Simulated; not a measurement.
# TiPO4: the cost of one run

Method: DFT PBE, scalar-relativistic, plane waves, PAW.

### 1 The starting structure

The structure is orthorhombic, space group Cmcm (No. 63). The conventional cell has a = 5.403 Å, b = 8.076 Å, c = 6.279 Å, α = 90.00°, β = 90.00°, γ = 90.00°. Ti (site symmetry 2/m) is surrounded by 6 O at 1.96 to 2.14 Å. P (site symmetry m2m) has 4 O at 1.53 to 1.58 Å as nearest neighbours. O (site symmetry m) has 1 P at 1.58 Å and 2 Ti at 2.14 Å as nearest neighbours. O (site symmetry m) is surrounded by 1 P at 1.53 Å and 1 Ti at 1.96 Å.

As a file:

```
Ti P O
1.0
     2.70128   -4.03792    0.00000
     2.70128    4.03792    0.00000
     0.00000    0.00000    6.27859
Ti P O
2 2 8
Direct
  0.00000 0.00000 0.00000
  0.00000 0.00000 0.50000
  0.65290 0.34710 0.25000
  0.34710 0.65290 0.75000
  0.77844 0.69800 0.25000
  0.22156 0.30200 0.75000
  0.69800 0.77844 0.75000
  0.30200 0.22156 0.25000
  0.76023 0.23977 0.04847
  0.23977 0.76023 0.54847
  0.23977 0.76023 0.95153
  0.76023 0.23977 0.45153
```

The moments start at Ti 0.64, -0.64 μB.

### 2 The electronic structure

Input file input.yaml:

```yaml
crystal:
  lattice:
    - [2.7012817174, -4.0379200409, -9.243e-07]
    - [2.7012817174, 4.0379200409, 9.243e-07]
    - [0.0, 1.517e-06, 6.2785875079]
  atoms:
    - { symbol: Ti, position: [0.0, 0.0, 0.0], spin: 0.64 }
    - { symbol: Ti, position: [0.0, 0.0, 0.5], spin: -0.64 }
    - { symbol: P, position: [0.6528983972, 0.3471016028, 0.2500000327] }
    - { symbol: P, position: [0.3471016028, 0.6528983972, 0.7499999673] }
    - { symbol: O, position: [0.7784403465, 0.6979998014, 0.24999997] }
    - { symbol: O, position: [0.2215596535, 0.3020001986, 0.75000003] }
    - { symbol: O, position: [0.6979998014, 0.7784403465, 0.75000003] }
    - { symbol: O, position: [0.3020001986, 0.2215596535, 0.24999997] }
    - { symbol: O, position: [0.7602330075, 0.2397669925, 0.0484654096] }
    - { symbol: O, position: [0.2397667102, 0.7602332898, 0.5484655287] }
    - { symbol: O, position: [0.2397669925, 0.7602330075, 0.9515345904] }
    - { symbol: O, position: [0.7602332898, 0.2397667102, 0.4515344713] }
basis:
  ecutwfc: 420
  ecutrho_ratio: 4
kpoints:
  mp_grid: { grid: [6, 6, 4] }
  band_path:
    path:
      - [[0.0, 0.0, 0.0], [-0.5, 0.5, 3.7e-07], [-0.36188306, 0.63811694, 3.7e-07]]
      - [[0.36188306, 0.36188306, 0.0], [0.0, 0.0, 0.0], [0.0, 0.0, 0.5], [0.36188306, 0.36188306, 0.5]]
      - [[-0.36188306, 0.63811694, 0.50000037], [-0.5, 0.5, 0.50000037], [-0.5, 0.5, 3.7e-07]]
      - [[0.0, 0.0, 0.0], [0.0, 0.5, 1.8e-07], [0.0, 0.5, 0.50000018], [0.0, 0.0, 0.5], [-0.5, 0.5, 0.50000037]]
    npoints: 10
hamiltonian:
  xc: pbe
scf:
  occupations: { method: gaussian, width: 0.05 }
  lower_state_search: "off"
  n_extra_bands: 32
output:
  forces: true
  stress: true
  eigenvalues: true
  populations: true
  dos: { projected: true, de: 0.02, nscf_kmesh: { grid: [9, 9, 6] } }
  bader: false
magnetization:
  spin_polarized: true
checkpoint:
  read: start.run
  write: ck
  compress: false
  write_wavefunctions: false
  write_every: 100000
```

start.run is the folder with the converged state of an earlier run on this cell.

Started as:

```sh
dft run input.yaml --threads 4 --pin off --max-ram 10240MiB --backend cpu --events-out ev --progress --plain --runs-dir out
```

**Question.** How long does this run take on 4 threads of Intel Xeon at 2.70GHz, shared host, and how much memory does it need?

About 73 s, with a peak of 1.7 GiB.
